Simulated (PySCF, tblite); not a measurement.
# C₅H₁₁AsSi: geometry, infrared bands and NMR shifts

Aim: predict the infrared bands and NMR shifts of C₅H₁₁AsSi (`C=C1CCC[AsH][SiH2]1`).

The runs use tblite 0.8.0 and PySCF 2.14.0, with density-fitted response routines of our own; the level of theory stands in each step. All values are computed, except where a source is named. Atoms count from 0, in the outputs and in this text.

### 1 The starting structure

18 atoms, charge 0, multiplicity 1; geometry from: force field or distance geometry start.

Bonds of the start (Å): C0–C1 1.34, C1–C2 1.49, C2–C3 1.50, C3–C4 1.52, C4–As5 1.99, As5–Si6 2.33, Si6–C1 1.86, C0–H7 1.08, C0–H8 1.08, C2–H9 1.12, C2–H10 1.10, C3–H11 1.12, C3–H12 1.11, C4–H13 1.09, C4–H14 1.11, As5–H15 1.58, Si6–H16 1.48, Si6–H17 1.45.

### 2 Geometry optimisation with GFN2-xTB

What the job is given:

```
{"job": {"kind": "relax", "xc": "GFN2-xTB", "basis": "xTB"}, "charge": 0, "multiplicity": 1}
C      2.203600    -1.210700     0.690200
C      1.182900    -0.526300     0.157300
C     -0.111200    -1.177400    -0.198500
C     -1.322400    -0.475600     0.339200
C     -1.981300     0.402600    -0.712600
As    -0.865200     2.044400    -0.664900
Si     1.285400     1.300600    -0.173800
H      2.098600    -2.272600     0.875000
H      3.131400    -0.716600     0.947400
H     -0.198400    -1.130000    -1.315700
H     -0.154800    -2.243100     0.075600
H     -0.947300     0.215300     1.142200
H     -2.061900    -1.152800     0.826400
H     -3.032800     0.616900    -0.500100
H     -1.810500    -0.105700    -1.681600
H     -1.467100     2.923700     0.497900
H      1.867300     2.006000     0.984500
H      2.175000     1.507700    -1.300000
```

Command:

```
$ OMP_NUM_THREADS=1 python probes_run.py task.json out
```

This one command runs all jobs of the session in turn.

Output:

```text
step      E/eV     max force
  0    -553.56258    2.580
  1    -553.77574    2.063
  2    -553.95838    1.337
  3    -554.09835    1.051
  4    -554.17711    0.574
  5    -554.20853    0.472
  6    -554.23985    0.405
  7    -554.26291    0.350
  8    -554.28697    0.347
  9    -554.30530    0.292
 10    -554.31895    0.330
 11    -554.33189    0.366
 12    -554.34465    0.348
 13    -554.35601    0.319
 14    -554.36615    0.287
 15    -554.37460    0.232
 16    -554.38172    0.204
 17    -554.38747    0.170
 18    -554.39185    0.163
 19    -554.39528    0.168
 20    -554.39828    0.142
 21    -554.40135    0.125
 22    -554.40457    0.135
 23    -554.40776    0.155
 24    -554.41049    0.125
 25    -554.41238    0.109
 26    -554.41353    0.076
 27    -554.41426    0.055
 28    -554.41477    0.052
 29    -554.41522    0.058
 30    -554.41568    0.059
 31    -554.41618    0.056
 32    -554.41663    0.055
 33    -554.41697    0.040
 34    -554.41723    0.039
 35    -554.41749    0.041
 36    -554.41776    0.040
 37    -554.41801    0.033
 38    -554.41821    0.032
 39    -554.41836    0.033
 40    -554.41852    0.029
 41    -554.41869    0.036
 42    -554.41885    0.031
 43    -554.41901    0.027
 44    -554.41916    0.028
 45    -554.41933    0.032
 46    -554.41954    0.039
 47    -554.41981    0.042
 48    -554.42012    0.050
 49    -554.42048    0.057
 50    -554.42091    0.058
 51    -554.42145    0.060
 52    -554.42212    0.057
 53    -554.42290    0.061
 54    -554.42378    0.064
 55    -554.42479    0.072
 56    -554.42611    0.092
 57    -554.42797    0.105
 58    -554.43055    0.128
 59    -554.43377    0.150
 60    -554.43736    0.164
 61    -554.43436    0.304
 62    -554.44249    0.232
 63    -554.44576    0.099
 64    -554.44868    0.094
 65    -554.45266    0.134
 66    -554.45484    0.103
 67    -554.45663    0.088
 68    -554.46041    0.097
 69    -554.46278    0.143
 70    -554.46509    0.099
 71    -554.46732    0.092
 72    -554.46949    0.098
 73    -554.47060    0.086
 74    -554.47217    0.081
 75    -554.47460    0.068
 76    -554.47547    0.084
 77    -554.47670    0.087
 78    -554.47778    0.081
 79    -554.47906    0.062
 80    -554.47999    0.048
 81    -554.48048    0.044
 82    -554.48074    0.035
 83    -554.48096    0.034
 84    -554.48135    0.039
 85    -554.48172    0.044
 86    -554.48211    0.051
 87    -554.48248    0.040
 88    -554.48281    0.034
 89    -554.48305    0.030
 90    -554.48321    0.029
 91    -554.48332    0.031
 92    -554.48340    0.019
 93    -554.48347    0.018
 94    -554.48353    0.016
 95    -554.48357    0.016
 96    -554.48361    0.015
 97    -554.48365    0.014
 98    -554.48369    0.016
 99    -554.48372    0.017
100    -554.48376    0.014
101    -554.48379    0.015
102    -554.48384    0.015
103    -554.48390    0.020
104    -554.48397    0.023
105    -554.48403    0.016
106    -554.48408    0.017
107    -554.48413    0.018
108    -554.48418    0.015
109    -554.48424    0.018
110    -554.48428    0.013
111    -554.48432    0.018
112    -554.48437    0.020
113    -554.48446    0.026
114    -554.48456    0.025
115    -554.48463    0.014
116    -554.48467    0.013
117    -554.48469    0.012
118    -554.48472    0.013
119    -554.48474    0.013
120    -554.48477    0.011
121    -554.48479    0.009
```

Along the way: (not every step is listed)

| step | energy from step 0 (eV) | largest force (eV/Å) |
| --- | --- | --- |
| 0 | 0.0000 | 2.5799 |
| 1 | -0.2132 | 2.0634 |
| 2 | -0.3958 | 1.3368 |
| 3 | -0.5358 | 1.0511 |
| 4 | -0.6145 | 0.5736 |
| 5 | -0.6459 | 0.4715 |
| 6 | -0.6773 | 0.4048 |
| 7 | -0.7003 | 0.3497 |
| 8 | -0.7244 | 0.3474 |
| 18 | -0.8293 | 0.1634 |
| 28 | -0.8522 | 0.0520 |
| 38 | -0.8556 | 0.0321 |
| 48 | -0.8575 | 0.0505 |
| 58 | -0.8680 | 0.1282 |
| 68 | -0.8978 | 0.0969 |
| 78 | -0.9152 | 0.0806 |
| 88 | -0.9202 | 0.0337 |
| 98 | -0.9211 | 0.0162 |
| 108 | -0.9216 | 0.0154 |
| 116 | -0.9221 | 0.0133 |
| 117 | -0.9221 | 0.0121 |
| 118 | -0.9221 | 0.0127 |
| 119 | -0.9222 | 0.0130 |
| 120 | -0.9222 | 0.0112 |
| 121 | -0.9222 | 0.0094 |

Distances of close pairs at the start and the end, largest changes first:

| bond | before (Å) | after (Å) | change (Å) |
| --- | --- | --- | --- |
| As5–H15 | 1.577 | 1.511 | -0.067 |
| C2–C3 | 1.500 | 1.535 | +0.035 |
| C3–H11 | 1.124 | 1.095 | -0.028 |
| C1–Si6 | 1.859 | 1.887 | +0.028 |
| C2–H9 | 1.122 | 1.095 | -0.027 |
| Si6–H17 | 1.450 | 1.477 | +0.027 |
| C3–H12 | 1.115 | 1.095 | -0.019 |
| C0–C1 | 1.339 | 1.325 | -0.014 |

The final coordinates are the input of the step that follows.

### 3 Vibrational analysis with GFN2-xTB

What the job is given:

```
{"job": {"kind": "ir", "xc": "GFN2-xTB", "basis": "xTB"}, "charge": 0, "multiplicity": 1}
C      1.962340    -0.898883     1.090209
C      1.140642    -0.425271     0.164432
C     -0.036018    -1.227290    -0.312506
C     -1.369893    -0.641361     0.169339
C     -1.831020     0.604619    -0.581977
As    -0.830816     2.296412    -0.253056
Si     1.263108     1.315680    -0.553730
H      1.843338    -1.884973     1.517953
H      2.797571    -0.323635     1.453783
H     -0.038257    -1.263988    -1.406453
H      0.046124    -2.253380     0.058936
H     -1.291097    -0.419274     1.239112
H     -2.137286    -1.414604     0.054845
H     -2.880880     0.793992    -0.326695
H     -1.805373     0.415445    -1.661293
H     -0.769795     2.108660     1.244653
H      2.373777     2.031355     0.087110
H      1.554776     1.192811    -1.996317
```

Output:

```text
mode    cm-1     km/mol
  1      53.6      0.28
  2      97.8      0.19
  3     194.9      3.55
  4     239.9      0.02
  5     253.4      0.39
  6     334.9      8.71
  7     352.8      4.31
  8     404.0     14.01
  9     418.6     21.11
 10     491.5      8.29
 11     524.0     28.13
 12     567.7     21.96
 13     628.9     91.33
 14     641.9    131.35
 15     674.4     10.61
 16     696.9     94.07
 17     711.2     58.65
 18     774.0    261.89
 19     812.6     45.60
 20     882.1      1.54
 21     905.4      4.47
 22     907.5     28.79
 23     984.1      6.90
 24    1014.0     19.10
 25    1091.8      4.75
 26    1121.0      2.47
 27    1172.7      3.26
 28    1215.5      0.62
 29    1250.3      0.60
 30    1285.7      3.45
 31    1324.7      0.83
 32    1348.9      2.24
 33    1422.3      0.55
 34    1458.8      0.52
 35    1484.7      4.87
 36    1490.5      1.05
 37    1680.9      2.18
 38    1855.3    650.57
 39    2131.4    364.22
 40    2195.7    352.53
 41    2892.6     53.16
 42    2915.9     25.27
 43    2924.9     75.38
 44    2934.9     30.55
 45    2945.7     77.44
 46    2952.7     66.36
 47    3051.0     55.05
 48    3104.6     37.16
```

Hardware: 1 thread of Arm Neoverse N1, shared host.

The strongest bands and the atoms that carry them (share of the mass-weighted mode):

| cm⁻¹ | km/mol | atoms |
| --- | --- | --- |
| 629 | 91.3 | H17 22 %, C1 16 %, C2 11 %, Si6 11 % |
| 642 | 131.3 | H15 45 %, Si6 16 %, H16 12 % |
| 697 | 94.1 | H15 33 %, H17 22 % |
| 774 | 261.9 | H17 49 %, H16 45 % |
| 1855 | 650.6 | H15 99 % |
| 2131 | 364.2 | H17 97 % |
| 2196 | 352.5 | H16 97 % |
| 2946 | 77.4 | H11 48 %, H9 27 %, H12 19 % |

### 4 NMR shieldings: PBE0/pcSseg-1

Same as in step 3 but for these lines:

```diff
@@ -1,2 +1,2 @@
-{"job": {"kind": "ir", "xc": "GFN2-xTB", "basis": "xTB"}, "charge": 0, "multiplicity": 1}
+{"job": {"kind": "nmr", "xc": "PBE0", "basis": "pcSseg-1"}, "charge": 0, "multiplicity": 1}
 C      1.962340    -0.898883     1.090209
```

With the program's defaults for keys left out, this is: GIAO PBE0/pcSseg-1 NMR shielding, non-relativistic, gas phase.

Output:

```text
coarse grid: 66840 points
cycle   1  E = -2721.5489732025  dE = -1.713e-01  |g| = 7.584e-01  |ddm| = 3.954e+00
cycle   2  E = -2721.5357099110  dE =  1.326e-02  |g| = 6.402e-01  |ddm| = 8.441e-01
cycle   3  E = -2721.5956672043  dE = -5.996e-02  |g| = 1.520e-01  |ddm| = 6.337e-01
cycle   4  E = -2721.6011274606  dE = -5.460e-03  |g| = 5.338e-02  |ddm| = 1.977e-01
cycle   5  E = -2721.6017988176  dE = -6.714e-04  |g| = 1.465e-02  |ddm| = 5.468e-02
cycle   6  E = -2721.6018580511  dE = -5.923e-05  |g| = 2.893e-03  |ddm| = 1.680e-02
cycle   7  E = -2721.6018598889  dE = -1.838e-06  |g| = 1.143e-03  |ddm| = 3.321e-03
final grid: 140136 points
cycle   8  E = -2721.6018438359  dE =  2.037e-07  |g| = 1.590e-03  |ddm| = 4.443e-03
cycle   9  E = -2721.6018430531  dE =  7.828e-07  |g| = 2.346e-03  |ddm| = 3.972e-03
cycle  10  E = -2721.6018445148  dE = -1.462e-06  |g| = 2.430e-04  |ddm| = 2.315e-03
cycle  11  E = -2721.6018445304  dE = -1.569e-08  |g| = 3.182e-05  |ddm| = 2.402e-04
cycle  12  E = -2721.6018445307  dE = -2.142e-10  |g| = 8.505e-06  |ddm| = 4.046e-05
converged SCF energy = -2721.6018445307

GIAO shielding tensors (ppm)
atom      isotropic    diamagn.    paramagn.     s11        s22        s33       span
  0 C       56.899     251.410    -194.511    -51.044     79.605    142.135    193.178
  1 C       28.982     262.707    -233.724    -88.445     -3.924    179.317    267.763
  2 C      140.293     246.541    -106.248    130.937    140.926    149.017     18.080
  3 C      144.445     247.620    -103.175    137.748    144.630    150.958     13.210
  4 C      163.332     247.794     -84.462    150.195    161.593    178.209     28.014
  5 As    1686.332    2876.912   -1190.580   1461.469   1663.558   1933.969    472.500
  6 Si     398.884     880.421    -481.538    365.547    400.693    430.410     64.863
  7 H       25.828      30.957      -5.129     22.083     25.201     30.199      8.116
  8 H       26.039      30.305      -4.266     22.918     24.385     30.814      7.896
  9 H       29.335      31.131      -1.797     27.220     27.606     33.178      5.958
 10 H       29.104      32.142      -3.038     24.549     27.901     34.862     10.314
 11 H       30.048      31.873      -1.826     27.071     29.113     33.959      6.888
 12 H       29.208      30.406      -1.198     23.142     28.154     36.329     13.188
 13 H       29.553      29.242       0.311     22.974     28.312     37.372     14.398
 14 H       30.244      30.285      -0.041     25.874     28.251     36.607     10.733
 15 H       28.999      30.002      -1.003     23.441     24.605     38.951     15.511
 16 H       27.172      28.954      -1.781     23.553     25.101     32.863      9.310
 17 H       26.937      28.452      -1.515     24.105     24.654     32.052      7.947
```

Wall time 78 s (1 thread of Arm Neoverse N1, shared host); peak memory 0.86 GiB.

Shifts follow as δ = σ(reference) − σ, with reference shieldings (ppm) from runs at the same level and on the same kind of geometry: 1H TMS 31.72, 13C TMS 186.9, 29Si TMS 349.2, 75As AsH3 1989. The references are single molecules in the gas phase. Shifts against hydride references such as AlH4− lie on their own scale. Atoms listed in one row are averaged.

| atoms | environment | σ (ppm) | δ (ppm) |
| --- | --- | --- | --- |
| C1 | fully substituted alkene carbon | 29.0 | 157.9 |
| C0 | terminal =CH2 carbon | 56.9 | 130.0 |
| C2 | allylic sp3 CH2 | 140.3 | 46.6 |
| C3 | sp3 CH2 in a ring | 144.4 | 42.5 |
| C4 | sp3 CH2 bonded to As | 163.3 | 23.6 |
| H7 | hydrogen on a terminal =CH2 carbon | 25.83 | 5.89 |
| H8 | hydrogen on a terminal =CH2 carbon | 26.04 | 5.68 |
| H16, H17 | hydrogen on a silicon bonded to C, As, in a 6-membered ring | 27.05 | 4.66 |
| H15 | hydrogen on an arsenic bonded to C, Si, in a 6-membered ring | 29.00 | 2.72 |
| H9, H10 | hydrogen on an allylic sp3 CH2 | 29.22 | 2.50 |
| H11, H12 | hydrogen on an sp3 CH2 in a ring | 29.63 | 2.09 |
| H13, H14 | hydrogen on an sp3 CH2 bonded to As | 29.90 | 1.82 |
| As5 | arsenic bonded to C, Si, H, in a 6-membered ring | 1686 | 302 |
| Si6 | silicon bonded to C, As, 2 H, in a 6-membered ring | 398.9 | -49.7 |

The run also stored atomic charges by several schemes (e):

| atoms | Mulliken | IAO | Hirshfeld | ESP fit |
| --- | --- | --- | --- | --- |
| C0 | -0.08 | -0.31 | -0.10 | -0.45 |
| C1 | -0.54 | -0.24 | -0.08 | -0.19 |
| C2 | -0.14 | -0.25 | -0.07 | 0.01 |
| C3 | -0.20 | -0.25 | -0.07 | -0.10 |
| C4 | -0.38 | -0.42 | -0.11 | 0.01 |
| As5 | -0.23 | 0.09 | 0.06 | -0.32 |
| Si6 | 0.64 | 0.53 | 0.25 | 0.50 |

Mayer bond orders: C0–C1 1.99, C1–C2 1.01, C2–C3 1.02, C3–C4 1.01, C4–As5 1.00, As5–Si6 0.91, Si6–C1 0.84.

Ring of atoms C1, C2, C3, C4, As5, Si6: NICS(0) -1.2, NICS(1) -1.6, NICS(1)zz 5.7 ppm (means of both faces).

### 5 What came out

```
                                                              quantity                                         value
                             strongest single infrared mode (GFN2-xTB)                         1855 cm⁻¹, 651 km/mol
                                          zero-point energy (GFN2-xTB)                                 86.9 kcal/mol
                                13C shifts against TMS (PBE0/pcSseg-1)            157.9, 130.0, 46.6, 42.5, 23.6 ppm
1H shifts against TMS (PBE0/pcSseg-1, means over atoms taken as alike)  5.89, 5.68, 4.66, 2.72, 2.50, 2.09, 1.82 ppm
                              75As shifts against AsH3 (PBE0/pcSseg-1)                                       302 ppm
                               29Si shifts against TMS (PBE0/pcSseg-1)                                     -49.7 ppm
```

Relaxing lowered the energy by 0.922 eV in 121 steps; the close pair that moved most is As5–H15, from 1.577 to 1.511 Å. All 48 modes are real, so the xTB geometry is a minimum. The strongest single mode, at 1855 cm⁻¹, moves mainly H15. Unscaled tight-binding wavenumbers are off by several per cent, some by more. Its intensities can rank the bands wrongly. The most deshielded carbon is C1 (fully substituted alkene carbon), at 157.9 ppm: as expected for a trigonal carbon in a double bond. At PBE0/pcSseg-1: Shielding is most anisotropic at As5 (span 472 ppm, paramagnetic term -1191 ppm). Spin-orbit coupling is left out, which matters for shieldings and couplings at and beside the heavy atoms.
